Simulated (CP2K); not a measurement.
# InH3 (SMILES [InH3]) at GFN1-xTB

What is the vertical ionisation energy of InH3 at GFN1-xTB? 

Program for the calculation: CP2K 2026.2.

1 further run of the same task is left out (set aside as unsound or not needed). Runs told in other sessions of the task aren't counted.

**1. The structure to begin with**

InH3 has 4 atoms, charge 0, and is taken as a singlet. SMILES: `[InH3]`. The coordinates come from a PBE0-D4/def2-TZVP relaxation.

Bond lengths: In1–H2 1.724 Å, In1–H3 1.724 Å, In1–H4 1.724 Å. Angles: H2–In1–H3 120.0°, H2–In1–H4 120.0°, H3–In1–H4 120.0°.

**2. A single-point energy at GFN1-xTB**

File molecule.inp:

```
&GLOBAL
  PROJECT molecule
  RUN_TYPE ENERGY
  PRINT_LEVEL MEDIUM
&END GLOBAL

&FORCE_EVAL
  METHOD QUICKSTEP
  &DFT
    &QS
      METHOD XTB
      EPS_DEFAULT 1.0E-10
      &XTB
        GFN_TYPE 1
        CHECK_ATOMIC_CHARGES F
      &END XTB
    &END QS
    &POISSON
      PERIODIC NONE
      POISSON_SOLVER ANALYTIC
    &END POISSON
    &SCF
      SCF_GUESS ATOMIC
      EPS_SCF 1.0E-07
      MAX_SCF 40
      &OT
        MINIMIZER DIIS
        PRECONDITIONER FULL_SINGLE_INVERSE
      &END OT
      &OUTER_SCF
        EPS_SCF 1.0E-07
        MAX_SCF 5
      &END OUTER_SCF
    &END SCF
    &PRINT
      &MOMENTS
        PERIODIC F
        REFERENCE COM
        MAX_MOMENT 1
      &END MOMENTS
      &MO_CUBES
        NLUMO 3
        NHOMO -1
        WRITE_CUBE F
      &END MO_CUBES
      &HIRSHFELD OFF
      &END HIRSHFELD
    &END PRINT
  &END DFT
  &SUBSYS
    &CELL
      ABC 17.8 19 18
      PERIODIC NONE
    &END CELL
    &COORD
      In     9.100800     9.453900     9.316500
      H      9.502400    10.985000     9.999800
      H      7.991300     9.361700     8.000200
      H      9.808700     8.015000     9.949600
    &END COORD
  &END SUBSYS
&END FORCE_EVAL
```

Run with:

```bash
$ OMP_NUM_THREADS=1 cp2k.psmp -i molecule.inp > molecule.out 2>&1
```

Standard output, shortened:

```text
CP2K| version string:                                       CP2K version 2026.2
[...]
 GLOBAL| Method name                                                        CP2K
[...]
 GLOBAL| Run type                                                         ENERGY
[...]
                             - Atoms:                                          4
[...]
                             - Spherical basis functions:                     15
[...]
 Number of electrons:                                                          6
[...]
     1 OT DIIS     0.80E-01    0.0     0.03357259        -3.1228896869 -3.12E+00
[...]
    11 OT DIIS     0.80E-01    0.0     3.1713E-09        -3.1265112215 -2.45E-12
  *** SCF run converged in    11 steps ***
[...]
 TB_DIPOLE| Moment [Debye]         -0.00010207      -0.00003536      -0.00017596
 TB_DIPOLE| Derivative [a.u.]       0.00000000       0.00000000       0.00000000
[...]
 ENERGY| Total FORCE_EVAL ( QS ) energy [hartree]             -3.126511221511676
[...]
```

Run time: 0.32 s. Hardware: 1 thread of Arm Neoverse V2, shared host.

**3. The doublet cation, same level**

File calc.inp:

```
&GLOBAL
  PROJECT_NAME calc
  RUN_TYPE ENERGY
  PRINT_LEVEL MEDIUM
&END GLOBAL
&FORCE_EVAL
  METHOD QS
  &DFT
    CHARGE 1
    MULTIPLICITY 2
    UNRESTRICTED_KOHN_SHAM T
    &QS
      METHOD XTB
      EPS_DEFAULT 1.0E-10
      &XTB
        GFN_TYPE 1
        CHECK_ATOMIC_CHARGES F
      &END XTB
    &END QS
    &POISSON
      PERIODIC NONE
      POISSON_SOLVER ANALYTIC
    &END POISSON
    &SCF
      SCF_GUESS ATOMIC
      EPS_SCF 1.0E-07
      MAX_SCF 40
      &OT
        MINIMIZER DIIS
        PRECONDITIONER FULL_SINGLE_INVERSE
      &END OT
      &OUTER_SCF
        EPS_SCF 1.0E-07
        MAX_SCF 5
      &END OUTER_SCF
    &END SCF
    &PRINT
      &MOMENTS
        PERIODIC F
        REFERENCE COM
        MAX_MOMENT 1
      &END MOMENTS
      &MO_CUBES
        NLUMO 3
        NHOMO -1
        WRITE_CUBE F
      &END MO_CUBES
      &HIRSHFELD OFF
      &END HIRSHFELD
    &END PRINT
  &END DFT
  &SUBSYS
    &CELL
      ABC 17.8 19 18
      PERIODIC NONE
    &END CELL
    &COORD
      In     9.100800     9.453900     9.316500
      H      9.502400    10.985000     9.999800
      H      7.991300     9.361700     8.000200
      H      9.808700     8.015000     9.949600
    &END COORD
  &END SUBSYS
&END FORCE_EVAL
```

Run with:

```bash
$ OMP_NUM_THREADS=1 cp2k.psmp -i calc.inp > calc.out 2>&1
```

Standard output, shortened:

```text
CP2K| version string:                                       CP2K version 2026.2
[...]
 GLOBAL| Method name                                                        CP2K
[...]
 GLOBAL| Run type                                                         ENERGY
[...]
                             - Atoms:                                          4
[...]
                             - Spherical basis functions:                     15
[...]
 Number of electrons:                                                          3
[...]
     1 OT DIIS     0.80E-01    0.0     0.02416861        -2.5722289919 -2.57E+00
[...]
    25 OT DIIS     0.80E-01    0.0     0.00000008        -2.5788201960 -9.75E-13
  *** SCF run converged in    25 steps ***
[...]
 TB_DIPOLE| Moment [Debye]         -0.37360314      -1.42421491      -0.63557156
 TB_DIPOLE| Derivative [a.u.]       0.00000000       0.00000000       0.00000000
[...]
 ENERGY| Total FORCE_EVAL ( QS ) energy [hartree]             -2.578820195999002
[...]
```

Run time: 0.56 s. Hardware: 1 thread of Arm Neoverse V2, shared host.

**4. What came out**

At GFN1-xTB:

| quantity | value |
| --- | --- |
| singlet InH3: total energy | -3.12651 Eh |
| singlet InH3: dipole moment (from atomic charges alone) | 0.00 D |
| singlet InH3: HOMO energy | -11.69 eV |
| singlet InH3: dispersion energy | -1.18 kJ/mol |
| doublet cation: total energy | -2.57882 Eh |
| doublet cation: HOMO energy (highest over α and β) | -17.43 eV |
| doublet cation: dispersion energy | -1.18 kJ/mol |
| vertical ionisation energy (to the doublet cation) | 14.903 eV |

In words: The vertical ionisation energy comes to 14.90 eV (344 kcal/mol). xTB total energies overstate such differences by several eV unless an empirical shift is taken off; none is applied here.
